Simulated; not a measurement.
# Rb2Sn: one candidate structure, part 2 of 3

Where does Rb2Sn go from the start given, anti-CaCl2 type (Pnnm, No. 58)?

DFT PBE, scalar-relativistic, plane waves, PAW.

### 4 Full relaxation

The input, input.yaml:

```yaml
crystal:
  lattice:
    - [8.5498540692, 0.0, 0.0]
    - [0.0, 9.2216587043, 0.0]
    - [0.0, 0.0, 4.9135196757]
  atoms:
    - { symbol: Rb, position: [0.8530767051, 0.2699656421, 0.5] }
    - { symbol: Rb, position: [0.6469232949, 0.7699656421, 0.0] }
    - { symbol: Rb, position: [0.1469232949, 0.7300343579, 0.5] }
    - { symbol: Rb, position: [0.3530767051, 0.2300343579, 0.0] }
    - { symbol: Sn, position: [0.5, 0.5, 0.5] }
    - { symbol: Sn, position: [0.0, 0.0, 0.0] }
basis:
  ecutwfc: 420
kpoints:
  mp_grid: { grid: [6, 4, 8] }
hamiltonian:
  xc: pbe
scf:
  occupations: { method: gaussian, width: 0.1 }
output:
  forces: true
  stress: true
  eigenvalues: true
relax:
  adjacent_minimum: "off"
  f_tol: 0.01
  max_steps: 80
  cell: { stress_tol: 0.05 }
```

Launch:

```console
$ dft run input.yaml --threads 1 --pin off --max-ram 2560MiB --backend cpu --events-out ev --progress --plain --runs-dir out
```

What it wrote:

```text
Warning: RAYON_NUM_THREADS=1 ignored (pool sized by the plan → 1); use --threads N
Engine: dft, x86_64-unknown-linux-gnu
Pseudopotentials: kind: paw
Pseudopotential: Rb, paw, valence charge 9, recommended cutoff 420 eV (normal), Rb.paw
Pseudopotential: Sn, paw, valence charge 14, recommended cutoff 420 eV (normal), Sn.paw
Functional definition: PBE
  parameter kappa = 0.804
  parameter beta = 0.06672455060314922
  exchange = pbe_x(kappa = kappa, mu = beta*pi^2/3)
  correlation = pbe_c(beta = beta)
Crystal: 6 atoms, lattice volume = 387.401 Å³
Basis set: ecut = 420 eV, 7611 PW (Γ), exchange–correlation on 120×128×72 points (8 copies of the dense FFT grid, shifted against one another)
Bands: 39, of which v1, the nominal top of the filled ones, is band 32 counted from 1 (31 counted from 0)
Symmetry: 8 space group operations
Space group: Pnnm (ITA 58), of the structure as read, at distance tolerance 7.3e-5 Å
k-points: 60 of 192
Non-local potential: Rb, projectors of the file, l = 0: 3, l = 1: 2, l = 2: 2
Non-local potential: Sn, projectors of the file, l = 0: 2, l = 1: 2, l = 2: 2, l = 3: 2
PAW form: soft (Blöchl's): semilocal exchange-correlation on the pseudo side does not see the compensation charge
PAW one-centre angular grid: Rb, 110 points (default); XC on 64 Gauss nodes
PAW one-centre angular grid: Sn, 590 points (default); XC on 64 Gauss nodes
Initial density: superposition of atomic densities (neutral atoms: chi_scale 0, normalization atom), corrected by the library's trained network
Initial wavefunctions: pseudopotential atomic-orbital guess
Functional: x = pbe(κ = 0.804, μ = 0.2195149727645171), c = pbe(β = 0.06672455060314922)
SCF iter   1: F=—  HF=-25116.845734 eV  |F-HF|=—  |Δ(HF+E_count)|=         —  Δρ=2.78e-3  dr2=7.62e-2  ethr=1.77e-3  ⟨swp⟩=9.2  Hψ=10240  notcnv=0
preconditioner: auto → LDOS  [metal: Δε(μ)=0.005 eV  Ē_g=10.450 eV  σ=0.100 eV  W_gap=0.03  n_scr=58 (ndim 8)  ℏωp=11.3 eV  f_vac=0.143  D(μ)=14.39/eV (n_scr^D=112)  β→1.0]
SCF iter   2: F=—  HF=-25116.833993 eV  |F-HF|=—  |Δ(HF+E_count)|=   1.17e-2  Δρ=1.86e-3  dr2=2.21e-2  ethr=1.19e-4  ⟨swp⟩=2.5  Hψ=4008  notcnv=0  defer=6
SCF iter   3: F=—  HF=-25116.831623 eV  |F-HF|=—  |Δ(HF+E_count)|=   2.37e-3  Δρ=5.42e-4  dr2=3.28e-3  ethr=3.45e-5  ⟨swp⟩=2.0  Hψ=2608  notcnv=0  defer=6
SCF iter   4: F=—  HF=-25116.832010 eV  |F-HF|=—  |Δ(HF+E_count)|=   3.87e-4  Δρ=2.36e-4  dr2=5.59e-4  ethr=5.12e-6  ⟨swp⟩=2.0  Hψ=2497  notcnv=0  defer=7
SCF iter   5: F=—  HF=-25116.832126 eV  |F-HF|=—  |Δ(HF+E_count)|=   1.16e-4  Δρ=9.88e-5  dr2=6.54e-5  ethr=8.74e-7  ⟨swp⟩=2.0  Hψ=3989  notcnv=0  defer=7
SCF iter   6: F=—  HF=-25116.832239 eV  |F-HF|=—  |Δ(HF+E_count)|=   1.13e-4  Δρ=6.39e-5  dr2=2.26e-5  ethr=1.02e-7  ⟨swp⟩=2.0  Hψ=3976  notcnv=0  defer=9
SCF iter   7: F=—  HF=-25116.832232 eV  |F-HF|=—  |Δ(HF+E_count)|=   6.89e-6  Δρ=1.70e-5  dr2=1.67e-6  ethr=3.54e-8  ⟨swp⟩=2.0  Hψ=3956  notcnv=0  defer=10
SCF iter   8: F=—  HF=-25116.832233 eV  |F-HF|=—  |Δ(HF+E_count)|=   7.57e-7  Δρ=5.07e-6  dr2=1.02e-7  ethr=2.62e-9  ⟨swp⟩=2.0  Hψ=4004  notcnv=0  defer=10
SCF iter   9: F=-25116.832233 eV  HF=-25116.832233 eV  |F-HF|=3.57e-9  |Δ(HF+E_count)|=   6.51e-8  Δρ=1.09e-6  dr2=5.19e-9  ethr=1.56e-10  ⟨swp⟩=12.0  Hψ=10760  notcnv=0
SCF 1 converged in 9 iterations: F = -25116.832233 eV  dr2 = 5.19e-9
relax step   1: F+E_penalty+E_count = -25116.83223272 eV  Δ(F+E_penalty+E_count) = +0.000e0 eV  max|allowed force component| = 1.781e-2 eV/Å  Δτ_max = 0.0000 Å  P = +0.003 GPa  Ω = 387.401 Å³  (9 SCF iters, dr2 threshold 1.00e-7 eV, accepted)
Crystal: 6 atoms, lattice volume = 385.770 Å³
Basis set: ecut = 420 eV, 7567 PW (Γ), exchange–correlation on 120×128×72 points (8 copies of the dense FFT grid, shifted against one another)
Initial density: handed on by an earlier stage of this run
Initial wavefunctions: those handed on with the density
iter 1 solved again at ethr=2.58e-6 eV; its pass at ethr=3.10e-3 eV (dr2=1.65e-3 eV) is discarded
SCF iter   1: F=—  HF=-25116.857031 eV  |F-HF|=—  |Δ(HF+E_count)|=         —  Δρ=5.35e-4  dr2=1.68e-3  ethr=2.58e-6  ⟨swp⟩=1.7  Hψ=13647  notcnv=0
preconditioner: auto → LDOS  [metal: Δε(μ)=0.016 eV  Ē_g=10.426 eV  σ=0.100 eV  W_gap=0.09  n_scr=58 (ndim 8)  ℏωp=11.3 eV  f_vac=0.142  D(μ)=14.27/eV (n_scr^D=110)  β→1.0]
SCF iter   2: F=—  HF=-25116.856894 eV  |F-HF|=—  |Δ(HF+E_count)|=   1.37e-4  Δρ=2.70e-4  dr2=4.48e-4  ethr=2.58e-6  ⟨swp⟩=2.0  Hψ=3461  notcnv=0
SCF iter   3: F=—  HF=-25116.856810 eV  |F-HF|=—  |Δ(HF+E_count)|=   8.41e-5  Δρ=4.39e-5  dr2=9.36e-6  ethr=7.01e-7  ⟨swp⟩=2.0  Hψ=3425  notcnv=0
SCF iter   4: F=—  HF=-25116.856897 eV  |F-HF|=—  |Δ(HF+E_count)|=   8.70e-5  Δρ=1.93e-5  dr2=2.29e-6  ethr=1.46e-8  ⟨swp⟩=2.0  Hψ=4083  notcnv=0
SCF iter   5: F=-25116.856899 eV  HF=-25116.856899 eV  |F-HF|=1.18e-8  |Δ(HF+E_count)|=   1.94e-6  Δρ=5.44e-6  dr2=2.09e-7  ethr=6.62e-10  ⟨swp⟩=6.8  Hψ=13347  notcnv=0
SCF 2 converged in 5 iterations: F = -25116.856899 eV  dr2 = 2.09e-7
relax step   2: F+E_penalty+E_count = -25116.85689899 eV  Δ(F+E_penalty+E_count) = -2.467e-2 eV  max|allowed force component| = 1.764e-2 eV/Å  Δτ_max = 0.0175 Å  P = -0.010 GPa  Ω = 385.770 Å³  energy of the carried Pulay correction = +2.996e-5 eV  (5 SCF iters, dr2 threshold 4.23e-7 eV, accepted)
Crystal: 6 atoms, lattice volume = 383.613 Å³
Basis set: ecut = 420 eV, 7521 PW (Γ), exchange–correlation on 120×128×72 points (8 copies of the dense FFT grid, shifted against one another)
iter 1 solved again at ethr=3.01e-6 eV; its pass at ethr=3.10e-3 eV (dr2=1.93e-3 eV) is discarded
SCF iter   1: F=—  HF=-25116.883359 eV  |F-HF|=—  |Δ(HF+E_count)|=         —  Δρ=5.65e-4  dr2=1.97e-3  ethr=3.01e-6  ⟨swp⟩=1.8  Hψ=13482  notcnv=0
preconditioner: auto → LDOS  [metal: Δε(μ)=0.009 eV  Ē_g=10.432 eV  σ=0.100 eV  W_gap=0.05  n_scr=60 (ndim 8)  ℏωp=11.4 eV  f_vac=0.142  D(μ)=13.95/eV (n_scr^D=110)  β→1.0]
SCF iter   2: F=—  HF=-25116.883166 eV  |F-HF|=—  |Δ(HF+E_count)|=   1.93e-4  Δρ=2.93e-4  dr2=5.20e-4  ethr=3.01e-6  ⟨swp⟩=2.0  Hψ=3461  notcnv=0
SCF iter   3: F=—  HF=-25116.883084 eV  |F-HF|=—  |Δ(HF+E_count)|=   8.26e-5  Δρ=4.75e-5  dr2=1.14e-5  ethr=8.12e-7  ⟨swp⟩=2.0  Hψ=3428  notcnv=0
SCF iter   4: F=—  HF=-25116.883174 eV  |F-HF|=—  |Δ(HF+E_count)|=   9.01e-5  Δρ=2.16e-5  dr2=2.56e-6  ethr=1.79e-8  ⟨swp⟩=2.0  Hψ=4077  notcnv=0
SCF iter   5: F=-25116.883176 eV  HF=-25116.883176 eV  |F-HF|=1.16e-8  |Δ(HF+E_count)|=   2.35e-6  Δρ=6.13e-6  dr2=2.67e-7  ethr=7.37e-10  ⟨swp⟩=6.8  Hψ=13481  notcnv=0
SCF 3 converged in 5 iterations: F = -25116.883176 eV  dr2 = 2.67e-7
relax step   3: F+E_penalty+E_count = -25116.88317624 eV  Δ(F+E_penalty+E_count) = -2.628e-2 eV  max|allowed force component| = 1.778e-2 eV/Å  Δτ_max = 0.0181 Å  P = -0.017 GPa  Ω = 383.613 Å³  energy of the carried Pulay correction = +6.984e-5 eV  (5 SCF iters, dr2 threshold 4.72e-7 eV, accepted)
[... from here on, the SCF cycles and remarks between the steps are left out ...]
relax step   4: F+E_penalty+E_count = -25116.96449725 eV  Δ(F+E_penalty+E_count) = -8.132e-2 eV  max|allowed force component| = 1.528e-2 eV/Å  Δτ_max = 0.0509 Å  P = -0.048 GPa  Ω = 376.876 Å³  energy of the carried Pulay correction = +1.964e-4 eV  (7 SCF iters, dr2 threshold 5.17e-7 eV, accepted)
relax step   5: F+E_penalty+E_count = -25117.05294060 eV  Δ(F+E_penalty+E_count) = -8.844e-2 eV  max|allowed force component| = 9.286e-3 eV/Å  Δτ_max = 0.0502 Å  P = -0.089 GPa  Ω = 368.806 Å³  energy of the carried Pulay correction = +3.521e-4 eV  (6 SCF iters, dr2 threshold 6.00e-7 eV, accepted)
relax step   6: F+E_penalty+E_count = -25117.06961661 eV  Δ(F+E_penalty+E_count) = -1.668e-2 eV  max|allowed force component| = 8.952e-3 eV/Å  Δτ_max = 0.0101 Å  P = -0.101 GPa  Ω = 367.703 Å³  energy of the carried Pulay correction = +3.737e-4 eV  (5 SCF iters, dr2 threshold 6.00e-7 eV, accepted)
relax step   7: F+E_penalty+E_count = -25117.14934232 eV  Δ(F+E_penalty+E_count) = -7.973e-2 eV  max|allowed force component| = 1.282e-2 eV/Å  Δτ_max = 0.0491 Å  P = -0.117 GPa  Ω = 357.663 Å³  energy of the carried Pulay correction = +5.747e-4 eV  (6 SCF iters, dr2 threshold 6.00e-7 eV, accepted)
relax step   8: F+E_penalty+E_count = -25117.18551274 eV  Δ(F+E_penalty+E_count) = -3.617e-2 eV  max|allowed force component| = 1.547e-2 eV/Å  Δτ_max = 0.0532 Å  P = -0.026 GPa  Ω = 344.819 Å³  energy of the carried Pulay correction = +8.433e-4 eV  (6 SCF iters, dr2 threshold 4.60e-7 eV, accepted)
relax step   9: F+E_penalty+E_count = -25117.19466746 eV  Δ(F+E_penalty+E_count) = -9.155e-3 eV  max|allowed force component| = 7.681e-3 eV/Å  Δτ_max = 0.1016 Å  P = +0.094 GPa  Ω = 344.178 Å³  energy of the carried Pulay correction = +8.570e-4 eV  (7 SCF iters, dr2 threshold 2.28e-8 eV, accepted)
relax step  10: F+E_penalty+E_count = -25117.19761659 eV  Δ(F+E_penalty+E_count) = -2.949e-3 eV  max|allowed force component| = 2.960e-2 eV/Å  Δτ_max = 0.1028 Å  P = +0.116 GPa  Ω = 346.317 Å³  energy of the carried Pulay correction = +8.113e-4 eV  (7 SCF iters, dr2 threshold 9.42e-8 eV, accepted)
relax step  11: F+E_penalty+E_count = -25117.20039110 eV  Δ(F+E_penalty+E_count) = -2.775e-3 eV  max|allowed force component| = 6.156e-3 eV/Å  Δτ_max = 0.0230 Å  P = +0.064 GPa  Ω = 348.790 Å³  energy of the carried Pulay correction = +7.588e-4 eV  (6 SCF iters, dr2 threshold 9.60e-8 eV, accepted)
relax step  12: F+E_penalty+E_count = -25117.20101499 eV  Δ(F+E_penalty+E_count) = -6.239e-4 eV  max|allowed force component| = 2.806e-3 eV/Å  Δτ_max = 0.0079 Å  P = -0.018 GPa  Ω = 352.324 Å³  energy of the carried Pulay correction = +6.848e-4 eV  (6 SCF iters, dr2 threshold 2.56e-8 eV, accepted)
Basis set: ecut = 420 eV, 6889 PW (Γ), exchange–correlation on 144×144×54 points (8 copies of the dense FFT grid, shifted against one another)
Initial wavefunctions: pseudopotential atomic-orbital guess (no wavefunctions were taken with the density)
iter 1 solved again at ethr=4.52e-7 eV; its pass at ethr=3.10e-3 eV (dr2=2.89e-4 eV) is discarded
SCF iter   1: F=—  HF=-25117.202155 eV  |F-HF|=—  |Δ(HF+E_count)|=         —  Δρ=5.51e-5  dr2=1.51e-6  ethr=4.52e-7  ⟨swp⟩=4.3  Hψ=18366  notcnv=0
preconditioner: auto → LDOS  [metal: Δε(μ)=0.007 eV  Ē_g=4.197 eV  σ=0.100 eV  W_gap=0.04  n_scr=50 (ndim 8)  ℏωp=6.9 eV  f_vac=0.156  D(μ)=6.91/eV (n_scr^D=34)  β→1.0]
SCF iter   2: F=—  HF=-25117.202155 eV  |F-HF|=—  |Δ(HF+E_count)|=   3.40e-8  Δρ=7.90e-6  dr2=1.66e-7  ethr=2.36e-9  ⟨swp⟩=2.3  Hψ=4501  notcnv=0
SCF iter   3: F=—  HF=-25117.202155 eV  |F-HF|=—  |Δ(HF+E_count)|=   2.46e-8  Δρ=2.98e-6  dr2=3.01e-8  ethr=2.60e-10  ⟨swp⟩=2.0  Hψ=4051  notcnv=0
SCF iter   4: F=—  HF=-25117.202155 eV  |F-HF|=—  |Δ(HF+E_count)|=   7.31e-9  Δρ=6.41e-7  dr2=1.82e-9  ethr=4.70e-11  ⟨swp⟩=2.0  Hψ=4026  notcnv=0
SCF iter   5: F=—  HF=-25117.202155 eV  |F-HF|=—  |Δ(HF+E_count)|=  1.09e-10  Δρ=1.94e-7  dr2=2.71e-10  ethr=2.84e-12  ⟨swp⟩=3.0  Hψ=4277  notcnv=0
SCF iter   6: F=-25117.202155 eV  HF=-25117.202155 eV  |F-HF|=3.64e-12  |Δ(HF+E_count)|=  1.46e-11  Δρ=4.64e-8  dr2=1.73e-11  ethr=1.00e-12  ⟨swp⟩=8.3  Hψ=10469  notcnv=0
SCF 13 converged in 6 iterations: F = -25117.202155 eV  dr2 = 1.73e-11
relax step  13: F+E_penalty+E_count = -25117.20215523 eV  Δ(F+E_penalty+E_count) = -1.140e-3 eV  max|allowed force component| = 2.793e-3 eV/Å  Δτ_max = 0.0000 Å  P = -0.012 GPa  Ω = 352.324 Å³  stress off target by 2.42e-2 GPa  SCF on the basis re-selected at this cell (its energy is not comparable with the rows above)  (6 SCF iters)
basis re-selected at this cell: Δ(F+E_penalty+E_count) = -1.140e-3 eV, ΔP = +0.006 GPa vs the last step (what re-selecting the basis moved, of the pressure what is left beyond the Pulay correction that the steps carried, after the strain that the cell walked since its last selection, with what the two solves' SCF thresholds leave and, on support functions, any second-order correction that the steps lacked; it is no measure of the basis error at this ecutwfc). The dense FFT grid was sized anew with the basis: this SCF ran on 72×72×27 points, the steps before it on 60×64×36, so part of this shift can come from that change (see relax.cell in the input reference). This SCF's stress stands 2.42e-2 GPa from its target on what of the cell is left free (relax.cell.stress_tol is 5.00e-2 GPa) and its largest allowed force component is 2.79e-3 eV/Å (relax.f_tol is 1.00e-2 eV/Å): within both
SCF converged after 6 iterations
Free energy (F): -25117.202155 eV
Harris-Foulkes:  -25117.202155 eV  (|F-HF|=3.64e-12)
Internal energy: -25117.167580 eV  (E = F + TS)
E sigma→0 (E₀):  -25117.184868 eV
Entropy (-TS):   -0.034575 eV (-5.763 meV/atom)
Fermi energy:    3.652068 eV
--- Per-component energies (eV) ---
  E_band       = -745.766959
  E_kinetic    = 1138.470575
  E_local      = -5945.368532  (includes V_loc(G=0)·N_el)
  E_nonlocal   = 628.554208
  E_hartree    = 2511.720082
  E_xc         = -1283.546706
  E_vxc        = -734.382507  (∫ρ·V_xc dr)
  E_paw        = -18743.312164  (= ΣΔE_a)
  E_vpaw       = -856.480712  (= ΣTr[D̂ρ^β])
  E_aug_tail   = -0.000004  (compensation charges beyond the density's cutoff)
  E_ewald      = -3423.685039
  E_smearing   = -0.034575  (= −TS)
  E_closure    = -0.000000  (closes the sum)
  Σ components = -25117.202155   (vs F -25117.202155, Δ=0.00e0)
--- Forces (eV/Å), atoms counted from 1 ---
  atom   1  Rb    -0.00007654    -0.00279284     0.00000000
  atom   2  Rb     0.00007654    -0.00279284     0.00000000
  atom   3  Rb     0.00007654     0.00279284     0.00000000
  atom   4  Rb    -0.00007654     0.00279284     0.00000000
  atom   5  Sn     0.00000000     0.00000000     0.00000000
  atom   6  Sn    -0.00000000     0.00000000     0.00000000
  max |Σ_I F_I| component: 1.73e-18 eV/Å
--- Stress (GPa, compression-positive) ---
        0.001923       0.000000       0.000000
        0.000000      -0.024219       0.000000
        0.000000       0.000000      -0.012742
  P = ⅓ Tr σ = -0.0117 GPa (-0.117 kbar)
--- Band table (eV; the first three rows and the last of 60) ---
  k-point 0: bands = ["-24.7590", "-24.7574", "-24.7572", "-24.7562", "-17.4381", "-17.4380", "-17.3961", "-17.3961", "-17.3592", "-17.3592", "-17.3245", "-17.3237", "-17.3203", "-17.3203", "-8.9531", "-8.9245", "-8.9172", "-8.8984", "-8.8512", "-8.7801", "-8.7756", "-8.7408", "-8.6061", "-8.6019", "-8.6014", "-8.5990", "-3.3626", "-3.0843", "2.0899", "2.1143", "3.0241", "3.0437", "3.0825", "3.9785", "5.2809", "5.8744", "5.9184", "6.0559", "6.2990"]
  k-point 1: bands = ["-24.7506", "-24.7492", "-24.7490", "-24.7481", "-17.4311", "-17.4310", "-17.3984", "-17.3984", "-17.3615", "-17.3615", "-17.3238", "-17.3231", "-17.3201", "-17.3201", "-8.9376", "-8.9104", "-8.9034", "-8.8870", "-8.8312", "-8.7658", "-8.7620", "-8.7294", "-8.7139", "-8.7103", "-8.7096", "-8.7087", "-3.2225", "-2.9658", "2.2775", "2.3024", "3.1395", "3.1742", "3.2247", "4.1038", "5.4945", "5.8373", "6.0321", "6.1157", "6.1948"]
  k-point 2: bands = ["-24.7304", "-24.7293", "-24.7291", "-24.7284", "-17.4145", "-17.4144", "-17.4037", "-17.4037", "-17.3671", "-17.3671", "-17.3217", "-17.3212", "-17.3195", "-17.3195", "-8.9643", "-8.9613", "-8.9604", "-8.9603", "-8.8988", "-8.8759", "-8.8702", "-8.8599", "-8.7789", "-8.7303", "-8.7273", "-8.7026", "-2.8323", "-2.6337", "2.7789", "2.8074", "3.3954", "3.4158", "3.6202", "4.0985", "4.2452", "4.4322", "6.3721", "6.4288", "6.6103"]
  k-point 59: bands = ["-24.7009", "-24.7009", "-24.7008", "-24.7008", "-17.4113", "-17.4113", "-17.3921", "-17.3921", "-17.3750", "-17.3750", "-17.3189", "-17.3189", "-17.3174", "-17.3174", "-9.2910", "-9.2910", "-9.2907", "-9.2907", "-8.8317", "-8.8317", "-8.8245", "-8.8245", "-8.6847", "-8.6847", "-8.6781", "-8.6781", "-1.9962", "-1.9962", "2.0352", "2.0352", "3.7204", "3.7204", "3.8393", "3.8393", "5.5638", "5.5638", "5.8972", "5.8972", "6.0794"]
--- Relaxed structure (12 steps of the walk, 12 accepted, 1 SCFs on fresh bases) ---
  F+E_penalty+E_count = -25117.20215523 eV   max|allowed force component| = 2.793e-3 eV/Å   (the final SCF, on the basis selected at the relaxed cell)
  cell:  # Å, volume = 352.3243 Å³
    - [9.755168185745104, 0.0, 0.0]
    - [0.0, 9.646866708219445, 0.0]
    - [0.0, 0.0, 3.7438765040922157]
  atoms:
    - { symbol: Rb, position: [0.8121430377738421, 0.2822367586175758, 0.5] }
    - { symbol: Rb, position: [0.6878569622261581, 0.7822367586175758, 0.0] }
    - { symbol: Rb, position: [0.18785696222615794, 0.7177632413824241, 0.5] }
    - { symbol: Rb, position: [0.312143037773842, 0.21776324138242417, 0.0] }
    - { symbol: Sn, position: [0.5, 0.5, 0.5] }
    - { symbol: Sn, position: [5.072377440411457e-19, -4.7028510043640963e-20, 0.0] }
```

It took 17 min on 1 thread of Intel Xeon Platinum 8259CL at 2.50GHz (Skylake/Cascade Lake), shared host; peak memory 1 GiB.

Relaxation path:

```
step  E - E(step 1) (eV/cell)  largest force component (eV/Å)  pressure (GPa)  volume (Å³)
   1                   0.0000                          0.0178            0.00       387.40
   2                  -0.0247                          0.0176           -0.01       385.77
   3                  -0.0509                          0.0178           -0.02       383.61
   4                  -0.1323                          0.0153           -0.05       376.88
   5                  -0.2207                          0.0093           -0.09       368.81
   6                  -0.2374                          0.0090           -0.10       367.70
   7                  -0.3171                          0.0128           -0.12       357.66
   8                  -0.3533                          0.0155           -0.03       344.82
   9                  -0.3624                          0.0077            0.09       344.18
  10                  -0.3654                          0.0296            0.12       346.32
  11                  -0.3682                          0.0062            0.06       348.79
  12                  -0.3688                          0.0028           -0.02       352.32
  13                  -0.3699                          0.0028           -0.01       352.32
```

Step 1 is the start. Step 13 repeats the geometry before it on a plane-wave basis chosen anew for that cell, so its energy need not be comparable with the rows above.

|  | before | after | change |
| --- | --- | --- | --- |
| a (Å) | 8.550 | 9.755 | +14.1 % |
| b (Å) | 9.222 | 9.647 | +4.6 % |
| c (Å) | 4.914 | 3.744 | -23.8 % |
| volume (Å³/atom) | 64.57 | 58.72 | -9.1 % |
| shortest distance (Å) | 3.690 | 3.699 | +0.3 % |
| space group (0.01 Å) | Pnnm | Pnnm | same |

Forces and stress were held to the start's 8 operations: a distortion of lower symmetry was not tested.

[end of part 2 of 3]
